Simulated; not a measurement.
## ClHIn, SMILES [Cl][InH]: vertical energies of changing the electron count, step by step

With the program through its Python package.

The cells in order, each with its output:

```python
import dft as az
from ase import Atoms
```

```python
BASIS_SET = "def2-SVPD"
FUNCTIONAL = "CAM-B3LYP"
```

```python
def single_point(molecule, charge=0, unpaired=0):
    calc = molecule.calculation().basis(gaussian=BASIS_SET).functional(FUNCTIONAL)
    if charge:
        calc = calc.charge(charge)
    if unpaired:
        calc = calc.spin("collinear", total=unpaired)
    report = calc.run(threads=1).report
    if report["published_state_doubts"]:
        print("  doubts:", report["published_state_doubts"])
    return report["free_energy_ev"]
```

```python
atoms = Atoms(["Cl", "In", "H"], positions=[
    (-1.8501, 0.5383, -0.9624),
    (0.449, 0.3207, 0.2834),
    (1.3902, -0.9237, 0.6658),
])
clhin = az.Crystal.molecule_from_ase(atoms)
```

```python
# total-energy differences at one geometry
parent = single_point(clhin, 0, 1)
cation = single_point(clhin, 1, 0)
print(f"E(N)   = {parent:.5f} eV")
print(f"E(N-1) = {cation:.5f} eV  (0 unpaired)")
print(f"vertical ionisation energy {cation - parent:.3f} eV")
other = single_point(clhin, 1, 2)
print(f"to the state with 2 unpaired electrons: {other - parent:.3f} eV")
anion = single_point(clhin, -1, 0)
print(f"E(N+1) = {anion:.5f} eV  (0 unpaired)")
print(f"vertical electron affinity {parent - anion:.3f} eV" + ("" if anion < parent else " (unbound in this basis)"))
print(f"fundamental gap IP - EA = {cation + anion - 2 * parent:.3f} eV")
```

    E(N)   = -17708.63773 eV
    E(N-1) = -17700.16428 eV  (0 unpaired)
    vertical ionisation energy 8.473 eV
    to the state with 2 unpaired electrons: 10.391 eV
    E(N+1) = -17710.30228 eV  (0 unpaired)
    vertical electron affinity 1.665 eV
    fundamental gap IP - EA = 6.809 eV

Notes:
- The settings weren't tested for convergence.
- The geometry is a force-field or estimated start, not a minimum of this method, and the basis set is short of its limit. All parts are taken at fixed geometry, without zero-point energy. At an unrelaxed start these energies can be a whole eV from those at the minimum, and a small affinity can change sign.
- def2 sets replace the cores of elements past krypton by effective core potentials.
- The species is open-shell (spin multiplicity 2).
- Only the spin states typed were run; another state of an ion can lie lower, by up to an eV or two.
- Timing: 13 s on 1 thread of Arm Neoverse V2, on a shared host, peak memory 0.27 GiB.

(Lines on the test bed's own set-up are left out of the output.)
